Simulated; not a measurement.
# Zn2SiN: a trial structure relaxed, part 3 of 4

Aim: relax a trial structure of Zn2SiN and see where it ends.

DFT PBE, scalar-relativistic, plane waves, PAW. Earlier steps stand in the parts before.

## Step 5: Coarse relaxation, continued

The end of the coarse run is made exact in the group found at a tolerance of 0.06 Å and reduced to its primitive cell.

Contents of input.yaml:

```yaml
crystal:
  lattice:
    - [5.2305114384, 0.0, 0.0]
    - [0.0, 5.2305114384, 0.0]
    - [0.0, 0.0, 3.3639234618]
  atoms:
    - { symbol: Zn, position: [0.0, 0.5, 0.5] }
    - { symbol: Zn, position: [0.5, 0.0, 0.5] }
    - { symbol: Si, position: [0.0, 0.0, 0.5] }
    - { symbol: "N", position: [0.0, 0.0, 0.0] }
basis:
  ecutwfc: 420
kpoints:
  mp_grid: { grid: [4, 4, 6] }
hamiltonian:
  xc: pbe
scf:
  occupations: { method: gaussian, width: 0.1 }
  lower_state_search: "off"
output:
  forces: true
  stress: true
  eigenvalues: true
relax:
  adjacent_minimum: "off"
  f_tol: 0.04
  max_steps: 70
  cell: { stress_tol: 0.4 }
```

Run with:

```sh
$ dft run input.yaml --threads 1 --pin off --max-ram 2560MiB --backend cpu --events-out ev --progress --plain --runs-dir out
```

The program printed:

```text
Warning: RAYON_NUM_THREADS=1 ignored (pool sized by the plan → 1); use --threads N
Engine: dft, x86_64-unknown-linux-gnu
Pseudopotentials: kind: paw
Pseudopotential: Zn, paw, valence charge 12, recommended cutoff 420 eV (normal), Zn.paw
Pseudopotential: Si, paw, valence charge 4, recommended cutoff 420 eV (normal), Si.paw
Pseudopotential: N, paw, valence charge 5, recommended cutoff 420 eV (normal), N.paw
Functional definition: PBE
  parameter kappa = 0.804
  parameter beta = 0.06672455060314922
  exchange = pbe_x(kappa = kappa, mu = beta*pi^2/3)
  correlation = pbe_c(beta = beta)
Crystal: 4 atoms, lattice volume = 92.031 Å³
Basis set: ecut = 420 eV, 1819 PW (Γ), exchange–correlation on 72×72×48 points (8 copies of the dense FFT grid, shifted against one another)
Bands: 21, of which v1, the nominal top of the filled ones, is band 17 counted from 1 (16 counted from 0)
Symmetry: 16 space group operations
Space group: P4/mmm (ITA 123), of the structure as read, at distance tolerance 4.5e-5 Å
k-points: 24 of 96
Non-local potential: Zn, projectors of the file, l = 0: 2, l = 1: 2, l = 2: 3, l = 3: 1
Non-local potential: Si, projectors of the file, l = 0: 2, l = 1: 2, l = 2: 2
Non-local potential: N, projectors of the file, l = 0: 2, l = 1: 2, l = 2: 1
PAW form: soft (Blöchl's): semilocal exchange-correlation on the pseudo side does not see the compensation charge
PAW one-centre angular grid: Zn, 590 points (default); XC on 64 Gauss nodes
PAW one-centre angular grid: Si, 110 points (default); XC on 64 Gauss nodes
PAW one-centre angular grid: N, 110 points (default); XC on 64 Gauss nodes
Initial density: superposition of atomic densities (neutral atoms: chi_scale 0, normalization atom), corrected by the library's trained network
Initial wavefunctions: pseudopotential atomic-orbital guess
Functional: x = pbe(κ = 0.804, μ = 0.2195149727645171), c = pbe(β = 0.06672455060314922)
SCF iter   1: F=—  HF=-7655.234214 eV  |F-HF|=—  |Δ(HF+E_count)|=         —  Δρ=2.92e-3  dr2=1.22e-2  ethr=1.77e-3  ⟨swp⟩=6.0  Hψ=2650  notcnv=0
preconditioner: auto → LDOS  [metal: Δε(μ)=0.098 eV  Ē_g=9.016 eV  σ=0.100 eV  W_gap=0.45  n_scr=18 (ndim 8)  ℏωp=22.2 eV  f_vac=0.133  D(μ)=3.75/eV (n_scr^D=38)  β→1.0]
SCF iter   2: F=—  HF=-7655.235511 eV  |F-HF|=—  |Δ(HF+E_count)|=   1.30e-3  Δρ=1.37e-3  dr2=2.03e-3  ethr=3.69e-5  ⟨swp⟩=2.6  Hψ=1041  notcnv=0  defer=2
SCF iter   3: F=—  HF=-7655.236643 eV  |F-HF|=—  |Δ(HF+E_count)|=   1.13e-3  Δρ=2.13e-3  dr2=2.36e-3  ethr=6.17e-6  ⟨swp⟩=2.0  Hψ=872  notcnv=0  defer=4
SCF iter   4: F=—  HF=-7655.235484 eV  |F-HF|=—  |Δ(HF+E_count)|=   1.16e-3  Δρ=5.55e-4  dr2=3.22e-4  ethr=6.17e-6  ⟨swp⟩=2.0  Hψ=825  notcnv=0  defer=4
SCF iter   5: F=—  HF=-7655.235430 eV  |F-HF|=—  |Δ(HF+E_count)|=   5.43e-5  Δρ=1.39e-4  dr2=2.09e-5  ethr=9.77e-7  ⟨swp⟩=2.0  Hψ=869  notcnv=0  defer=4
SCF iter   6: F=—  HF=-7655.235576 eV  |F-HF|=—  |Δ(HF+E_count)|=   1.45e-4  Δρ=2.63e-5  dr2=6.98e-7  ethr=6.34e-8  ⟨swp⟩=2.0  Hψ=899  notcnv=0  defer=4
SCF iter   7: F=-7655.235576 eV  HF=-7655.235576 eV  |F-HF|=1.57e-8  |Δ(HF+E_count)|=   4.60e-7  Δρ=6.10e-6  dr2=4.65e-8  ethr=3.03e-10  ⟨swp⟩=7.4  Hψ=2471  notcnv=0
SCF 1 converged in 7 iterations: F = -7655.235576 eV  dr2 = 4.65e-8
relax step   1: F+E_penalty+E_count = -7655.23557602 eV  Δ(F+E_penalty+E_count) = +0.000e0 eV  max|allowed force component| = 1.527e-28 eV/Å  Δτ_max = 0.0000 Å  P = -0.220 GPa  Ω = 92.031 Å³  (7 SCF iters, dr2 threshold 1.00e-7 eV, accepted)
Crystal: 4 atoms, lattice volume = 91.119 Å³
Initial density: handed on by an earlier stage of this run
Initial wavefunctions: those handed on with the density
iter 1 solved again at ethr=3.84e-6 eV; its pass at ethr=3.10e-3 eV (dr2=1.27e-3 eV) is discarded
SCF iter   1: F=—  HF=-7655.240505 eV  |F-HF|=—  |Δ(HF+E_count)|=         —  Δρ=7.75e-4  dr2=1.25e-3  ethr=3.84e-6  ⟨swp⟩=2.1  Hψ=2744  notcnv=0
preconditioner: auto → LDOS  [metal: Δε(μ)=0.030 eV  Ē_g=9.016 eV  σ=0.100 eV  W_gap=0.17  n_scr=18 (ndim 8)  ℏωp=22.3 eV  f_vac=0.134  D(μ)=3.79/eV (n_scr^D=38)  β→1.0]
SCF iter   2: F=—  HF=-7655.240250 eV  |F-HF|=—  |Δ(HF+E_count)|=   2.55e-4  Δρ=7.16e-4  dr2=3.24e-4  ethr=3.80e-6  ⟨swp⟩=2.0  Hψ=862  notcnv=0
SCF iter   3: F=—  HF=-7655.240472 eV  |F-HF|=—  |Δ(HF+E_count)|=   2.22e-4  Δρ=7.62e-4  dr2=3.78e-4  ethr=9.81e-7  ⟨swp⟩=2.0  Hψ=865  notcnv=0
SCF iter   4: F=—  HF=-7655.240299 eV  |F-HF|=—  |Δ(HF+E_count)|=   1.73e-4  Δρ=1.47e-4  dr2=2.52e-5  ethr=9.81e-7  ⟨swp⟩=2.0  Hψ=798  notcnv=0
SCF iter   5: F=—  HF=-7655.240296 eV  |F-HF|=—  |Δ(HF+E_count)|=   3.20e-6  Δρ=3.24e-5  dr2=1.07e-6  ethr=7.65e-8  ⟨swp⟩=2.1  Hψ=890  notcnv=0
SCF iter   6: F=-7655.240296 eV  HF=-7655.240296 eV  |F-HF|=1.11e-7  |Δ(HF+E_count)|=   1.51e-7  Δρ=1.02e-5  dr2=1.26e-7  ethr=1.21e-9  ⟨swp⟩=5.8  Hψ=2325  notcnv=0
SCF 2 converged in 6 iterations: F = -7655.240296 eV  dr2 = 1.26e-7
relax step   2: F+E_penalty+E_count = -7655.24029578 eV  Δ(F+E_penalty+E_count) = -4.720e-3 eV  max|allowed force component| = 2.268e-30 eV/Å  Δτ_max = 0.0000 Å  P = -0.102 GPa  Ω = 91.119 Å³  energy of the carried Pulay correction = +7.365e-4 eV  (6 SCF iters, dr2 threshold 4.00e-7 eV, accepted)
Crystal: 4 atoms, lattice volume = 86.500 Å³
Basis set: ecut = 420 eV, 1687 PW (Γ), exchange–correlation on 72×72×48 points (8 copies of the dense FFT grid, shifted against one another)
iter 1 solved again at ethr=1.49e-4 eV; its pass at ethr=3.10e-3 eV (dr2=4.90e-2 eV) is discarded
SCF iter   1: F=—  HF=-7655.264903 eV  |F-HF|=—  |Δ(HF+E_count)|=         —  Δρ=5.40e-3  dr2=4.97e-2  ethr=1.49e-4  ⟨swp⟩=1.5  Hψ=3167  notcnv=0
preconditioner: auto → LDOS  [metal: Δε(μ)=0.046 eV  Ē_g=9.119 eV  σ=0.100 eV  W_gap=0.26  n_scr=18 (ndim 8)  ℏωp=22.9 eV  f_vac=0.122  D(μ)=2.78/eV (n_scr^D=18)  β→1.0]
SCF iter   2: F=—  HF=-7655.254445 eV  |F-HF|=—  |Δ(HF+E_count)|=   1.05e-2  Δρ=4.66e-3  dr2=1.29e-2  ethr=1.49e-4  ⟨swp⟩=2.0  Hψ=963  notcnv=0
SCF iter   3: F=—  HF=-7655.256689 eV  |F-HF|=—  |Δ(HF+E_count)|=   2.24e-3  Δρ=4.87e-3  dr2=1.34e-2  ethr=3.91e-5  ⟨swp⟩=2.0  Hψ=1141  notcnv=0  defer=4
SCF iter   4: F=—  HF=-7655.250241 eV  |F-HF|=—  |Δ(HF+E_count)|=   6.45e-3  Δρ=1.04e-3  dr2=9.50e-4  ethr=3.91e-5  ⟨swp⟩=2.0  Hψ=855  notcnv=0  defer=6
SCF iter   5: F=—  HF=-7655.250213 eV  |F-HF|=—  |Δ(HF+E_count)|=   2.84e-5  Δρ=1.26e-4  dr2=2.60e-5  ethr=2.88e-6  ⟨swp⟩=2.0  Hψ=882  notcnv=0  defer=4
SCF iter   6: F=—  HF=-7655.250422 eV  |F-HF|=—  |Δ(HF+E_count)|=   2.09e-4  Δρ=4.15e-5  dr2=1.82e-6  ethr=7.89e-8  ⟨swp⟩=2.0  Hψ=641  notcnv=0  defer=4
SCF iter   7: F=-7655.250422 eV  HF=-7655.250422 eV  |F-HF|=1.13e-7  |Δ(HF+E_count)|=   1.27e-7  Δρ=8.45e-6  dr2=1.27e-7  ethr=1.21e-9  ⟨swp⟩=7.4  Hψ=2728  notcnv=0
SCF 3 converged in 7 iterations: F = -7655.250422 eV  dr2 = 1.27e-7
relax step   3: F+E_penalty+E_count = -7655.25042200 eV  Δ(F+E_penalty+E_count) = -1.013e-2 eV  max|allowed force component| = 9.540e-30 eV/Å  Δτ_max = 0.0000 Å  P = +0.376 GPa  Ω = 86.500 Å³  energy of the carried Pulay correction = +4.650e-3 eV  (7 SCF iters, dr2 threshold 4.00e-7 eV, accepted)
Crystal: 4 atoms, lattice volume = 88.660 Å³
Basis set: ecut = 420 eV, 1715 PW (Γ), exchange–correlation on 72×72×48 points (8 copies of the dense FFT grid, shifted against one another)
iter 1 solved again at ethr=2.65e-5 eV; its pass at ethr=3.10e-3 eV (dr2=8.75e-3 eV) is discarded
SCF iter   1: F=—  HF=-7655.253268 eV  |F-HF|=—  |Δ(HF+E_count)|=         —  Δρ=2.12e-3  dr2=8.86e-3  ethr=2.65e-5  ⟨swp⟩=1.2  Hψ=2933  notcnv=0
preconditioner: auto → LDOS  [metal: Δε(μ)=0.050 eV  Ē_g=9.120 eV  σ=0.100 eV  W_gap=0.27  n_scr=18 (ndim 8)  ℏωp=22.7 eV  f_vac=0.131  D(μ)=3.40/eV (n_scr^D=30)  β→1.0]
SCF iter   2: F=—  HF=-7655.251530 eV  |F-HF|=—  |Δ(HF+E_count)|=   1.74e-3  Δρ=2.02e-3  dr2=2.29e-3  ethr=2.65e-5  ⟨swp⟩=2.0  Hψ=869  notcnv=0
SCF iter   3: F=—  HF=-7655.251603 eV  |F-HF|=—  |Δ(HF+E_count)|=   7.26e-5  Δρ=1.75e-3  dr2=1.97e-3  ethr=6.93e-6  ⟨swp⟩=2.0  Hψ=865  notcnv=0
SCF iter   4: F=—  HF=-7655.250738 eV  |F-HF|=—  |Δ(HF+E_count)|=   8.65e-4  Δρ=4.46e-4  dr2=2.07e-4  ethr=5.97e-6  ⟨swp⟩=2.0  Hψ=937  notcnv=0
SCF iter   5: F=—  HF=-7655.250901 eV  |F-HF|=—  |Δ(HF+E_count)|=   1.63e-4  Δρ=8.11e-5  dr2=5.87e-6  ethr=6.27e-7  ⟨swp⟩=2.0  Hψ=885  notcnv=0
SCF iter   6: F=—  HF=-7655.250901 eV  |F-HF|=—  |Δ(HF+E_count)|=   7.31e-7  Δρ=2.21e-5  dr2=5.68e-7  ethr=1.78e-8  ⟨swp⟩=2.1  Hψ=881  notcnv=0
SCF iter   7: F=-7655.250901 eV  HF=-7655.250901 eV  |F-HF|=4.10e-8  |Δ(HF+E_count)|=   5.99e-8  Δρ=5.35e-6  dr2=5.11e-8  ethr=1.21e-9  ⟨swp⟩=5.7  Hψ=2303  notcnv=0
SCF 4 converged in 7 iterations: F = -7655.250901 eV  dr2 = 5.11e-8
relax step   4: F+E_penalty+E_count = -7655.25090133 eV  Δ(F+E_penalty+E_count) = -4.793e-4 eV  max|allowed force component| = 1.432e-29 eV/Å  Δτ_max = 0.0000 Å  P = -0.208 GPa  Ω = 88.660 Å³  energy of the carried Pulay correction = +2.838e-3 eV  (7 SCF iters, dr2 threshold 4.00e-7 eV, accepted)
Initial wavefunctions: pseudopotential atomic-orbital guess (no wavefunctions were taken with the density)
iter 1 solved again at ethr=1.26e-7 eV; its pass at ethr=3.10e-3 eV (dr2=4.17e-5 eV) is discarded
SCF iter   1: F=—  HF=-7655.247987 eV  |F-HF|=—  |Δ(HF+E_count)|=         —  Δρ=1.48e-4  dr2=1.82e-6  ethr=1.26e-7  ⟨swp⟩=3.4  Hψ=3916  notcnv=0
preconditioner: auto → LDOS  [metal: Δε(μ)=0.044 eV  Ē_g=9.087 eV  σ=0.100 eV  W_gap=0.24  n_scr=18 (ndim 8)  ℏωp=22.7 eV  f_vac=0.130  D(μ)=3.30/eV (n_scr^D=30)  β→1.0]
SCF iter   2: F=—  HF=-7655.248681 eV  |F-HF|=—  |Δ(HF+E_count)|=   6.94e-4  Δρ=9.58e-5  dr2=4.77e-6  ethr=5.50e-9  ⟨swp⟩=2.0  Hψ=909  notcnv=0
SCF iter   3: F=—  HF=-7655.248680 eV  |F-HF|=—  |Δ(HF+E_count)|=   7.34e-7  Δρ=8.98e-5  dr2=3.93e-6  ethr=5.50e-9  ⟨swp⟩=2.0  Hψ=882  notcnv=0
SCF iter   4: F=—  HF=-7655.248678 eV  |F-HF|=—  |Δ(HF+E_count)|=   1.79e-6  Δρ=3.66e-5  dr2=6.50e-7  ethr=5.50e-9  ⟨swp⟩=2.0  Hψ=755  notcnv=0
SCF iter   5: F=—  HF=-7655.248678 eV  |F-HF|=—  |Δ(HF+E_count)|=   2.77e-7  Δρ=8.08e-6  dr2=3.32e-8  ethr=1.97e-9  ⟨swp⟩=2.0  Hψ=749  notcnv=0
SCF iter   6: F=-7655.248678 eV  HF=-7655.248678 eV  |F-HF|=6.18e-10  |Δ(HF+E_count)|=   1.28e-8  Δρ=9.82e-7  dr2=4.80e-10  ethr=7.76e-12  ⟨swp⟩=4.3  Hψ=2532  notcnv=0
SCF 5 converged in 6 iterations: F = -7655.248678 eV  dr2 = 4.80e-10
relax step   5: F+E_penalty+E_count = -7655.24867798 eV  Δ(F+E_penalty+E_count) = +2.223e-3 eV  max|allowed force component| = 9.454e-30 eV/Å  Δτ_max = 0.0000 Å  P = -0.241 GPa  Ω = 88.660 Å³  stress off target by 3.37e-1 GPa  SCF on the basis re-selected at this cell (its energy is not comparable with the rows above)  (6 SCF iters)
basis re-selected at this cell: Δ(F+E_penalty+E_count) = +2.223e-3 eV, ΔP = -0.033 GPa vs the last step (what re-selecting the basis moved, of the pressure what is left beyond the Pulay correction that the steps carried, after the strain that the cell walked since its last selection, with what the two solves' SCF thresholds leave and, on support functions, any second-order correction that the steps lacked; it is no measure of the basis error at this ecutwfc). This SCF's stress stands 3.37e-1 GPa from its target on what of the cell is left free (relax.cell.stress_tol is 4.00e-1 GPa) and its largest allowed force component is 9.45e-30 eV/Å (relax.f_tol is 4.00e-2 eV/Å): within both
SCF converged after 6 iterations
Free energy (F): -7655.248678 eV
Harris-Foulkes:  -7655.248678 eV  (|F-HF|=6.18e-10)
Internal energy: -7655.232181 eV  (E = F + TS)
E sigma→0 (E₀):  -7655.240430 eV
Entropy (-TS):   -0.016497 eV (-4.124 meV/atom)
Fermi energy:    4.503008 eV
--- Per-component energies (eV) ---
  E_band       = -64.386586
  E_kinetic    = 432.348689
  E_local      = -4454.212231  (includes V_loc(G=0)·N_el)
  E_nonlocal   = 1293.285181
  E_hartree    = 1846.921604
  E_xc         = -387.154272
  E_vxc        = -223.146684  (∫ρ·V_xc dr)
  E_paw        = -4290.300139  (= ΣΔE_a)
  E_vpaw       = -806.502541  (= ΣTr[D̂ρ^β])
  E_aug_tail   = -0.000670  (compensation charges beyond the density's cutoff)
  E_ewald      = -2096.120343
  E_smearing   = -0.016497  (= −TS)
  E_closure    = 0.000000  (closes the sum)
  Σ components = -7655.248678   (vs F -7655.248678, Δ=0.00e0)
--- Forces (eV/Å), atoms counted from 1 ---
  atom   1  Zn    -0.00000000     0.00000000     0.00000000
  atom   2  Zn     0.00000000     0.00000000     0.00000000
  atom   3  Si    -0.00000000    -0.00000000     0.00000000
  atom   4  N      0.00000000    -0.00000000     0.00000000
  max |Σ_I F_I| component: 1.27e-29 eV/Å
--- Stress (GPa, compression-positive) ---
       -0.193049       0.000000       0.000000
        0.000000      -0.193049      -0.000000
        0.000000      -0.000000      -0.336612
  P = ⅓ Tr σ = -0.2409 GPa (-2.409 kbar)
--- Band table (eV; the first three rows and the last of 24) ---
  k-point 0: bands = ["-11.4568", "-2.7548", "-2.5317", "-2.4915", "-2.4537", "-2.3973", "-2.3499", "-2.3499", "-2.3018", "-2.3018", "-2.2715", "-1.8815", "-0.8791", "-0.3096", "-0.3096", "2.3194", "5.5667", "6.6908", "6.6908", "9.3287", "9.3287"]
  k-point 1: bands = ["-11.2560", "-3.6565", "-2.5257", "-2.4651", "-2.4389", "-2.4006", "-2.4006", "-2.3693", "-2.3217", "-2.3217", "-2.2702", "-2.1776", "0.0275", "0.0275", "0.0532", "2.6288", "6.0867", "6.0867", "6.2946", "9.1924", "9.1924"]
  k-point 2: bands = ["-10.7674", "-5.1896", "-2.5138", "-2.4835", "-2.4835", "-2.4413", "-2.3912", "-2.3599", "-2.3599", "-2.2880", "-2.2677", "-2.1641", "0.9532", "0.9532", "1.3271", "3.5343", "4.4211", "4.4211", "6.2613", "8.7003", "8.8483"]
  k-point 23: bands = ["-10.4469", "-5.4552", "-2.6938", "-2.6938", "-2.4445", "-2.3989", "-2.3989", "-2.3931", "-2.3799", "-2.3587", "-2.2542", "-2.2542", "1.3342", "1.3342", "1.4387", "1.4387", "5.2869", "5.6752", "7.4975", "7.4975", "9.3887"]
--- Relaxed structure (4 steps of the walk, 4 accepted, 1 SCFs on fresh bases) ---
  F+E_penalty+E_count = -7655.24867798 eV   max|allowed force component| = 9.454e-30 eV/Å   (the final SCF, on the basis selected at the relaxed cell)
  cell:  # Å, volume = 88.6602 Å³
    - [5.107380407954009, -3.904611997827113e-34, 9.147948109194951e-33]
    - [5.578017139753019e-35, 5.107380407954009, 1.673405141925906e-33]
    - [4.6995155371547426e-33, 1.0762249321728418e-33, 3.3988521591260454]
  atoms:
    - { symbol: Zn, position: [-3.2025156041608086e-35, 0.5, 0.5] }
    - { symbol: Zn, position: [0.5, 5.312804833849937e-36, 0.5] }
    - { symbol: Si, position: [-2.809224214176193e-36, -1.9507252943239215e-36, 0.5] }
    - { symbol: N, position: [6.623027007341687e-35, -1.9507252943239175e-36, -5.0319571310292e-37] }
```

It took 67 s on 1 thread of Intel Xeon at 2.50GHz (Skylake/Cascade Lake), shared host; peak memory 0.39 GiB.

The steps of the relaxation:

```csv
step,E - E(step 1) (eV/cell),largest force component (eV/Å),pressure (GPa),volume (Å³)
1,0.0000,0.0000,-0.22,92.03
2,-0.0047,0.0000,-0.10,91.12
3,-0.0148,0.0000,0.38,86.50
4,-0.0153,0.0000,-0.21,88.66
5,-0.0131,0.0000,-0.24,88.66
```

Step 1 is the start. Step 5 repeats the geometry before it on a plane-wave basis chosen anew for that cell, so its energy need not be comparable with the rows above.

|  | before | after | change |
| --- | --- | --- | --- |
| a (Å) | 5.231 | 5.107 | -2.4 % |
| b (Å) | 5.231 | 5.107 | -2.4 % |
| c (Å) | 3.364 | 3.399 | +1.0 % |
| volume (Å³/atom) | 23.01 | 22.17 | -3.7 % |
| shortest distance (Å) | 1.682 | 1.699 | +1.0 % |
| space group (0.01 Å) | P4/mmm | P4/mmm | same |

Forces and stress were held to the start's 16 operations: a distortion of lower symmetry was not tested.

## Step 6: Spin check on a coarse mesh

Contents of input.yaml:

```yaml
crystal:
  lattice:
    - [5.107380408, 0.0, 0.0]
    - [0.0, 5.107380408, 0.0]
    - [0.0, 0.0, 3.3988521591]
  atoms:
    - { symbol: Zn, position: [0.0, 0.5, 0.5] }
    - { symbol: Zn, position: [0.5, 0.0, 0.5] }
    - { symbol: Si, position: [0.0, 0.0, 0.5] }
    - { symbol: "N", position: [0.0, 0.0, 0.0], spin: 1.0 }
basis:
  ecutwfc: 420
kpoints:
  mp_grid: { grid: [4, 4, 6] }
hamiltonian:
  xc: pbe
scf:
  occupations: { method: gaussian, width: 0.1 }
  lower_state_search: "off"
output:
  forces: true
  stress: true
  eigenvalues: true
  populations: true
magnetization:
  spin_polarized: true
```

Run with:

```sh
$ dft run input.yaml --threads 1 --pin off --max-ram 2560MiB --backend cpu --events-out ev --progress --plain --runs-dir out
```

The program printed (excerpt; [...] marks lines left out):

```text
[...]
SCF converged after 20 iterations
Magnetization: -0.0000 μB (16.5000 up, 16.5000 down)
Absolute magnetization: 0.0000 μB (∫|ρ↑−ρ↓|, with the PAW one-centre terms)
Spin contamination: 0.0000 ħ² per cell (⟨S²⟩ above its minimum at these occupations)
[...]
  k-point 0 ↑: bands = ["-11.4568", "-2.7548", "-2.5317", "-2.4915", "-2.4537", "-2.3973", "-2.3499", "-2.3499", "-2.3018", "-2.3018", "-2.2714", "-1.8815", "-0.8791", "-0.3096", "-0.3096", "2.3194", "5.5667", "6.6908", "6.6908", "9.3287", "9.3287"]
[...]
--- Löwdin populations: 4 sites ---
  site symbol       q [e]    m [muB]
     0     Zn     11.3475    -0.0000
     1     Zn     11.3475    -0.0000
     2     Si      3.9656    -0.0000
     3      N      5.8825    -0.0000
  spilling = 0.013846 (of n_electrons = 33.000000)
```

It took 39 s on 1 thread of Intel Xeon at 2.50GHz (Skylake/Cascade Lake), shared host; peak memory 0.42 GiB.

By site:

```tsv
atom	Löwdin electrons
Zn1	11.35
Zn2	11.35
Si3	3.97
N4	5.88
```

The Löwdin counts miss 0.46 of the 33 electrons, which the atomic orbitals do not span, so they are no charges.

The same cell is solved with trial moments on N. The largest site moment that stays is 0.00 μB and the cell's total 0.00 μB. The workflow keeps spin only above 0.25 μB on a site, so the next run goes without spin.

(Part 3 of 4 ends here.)
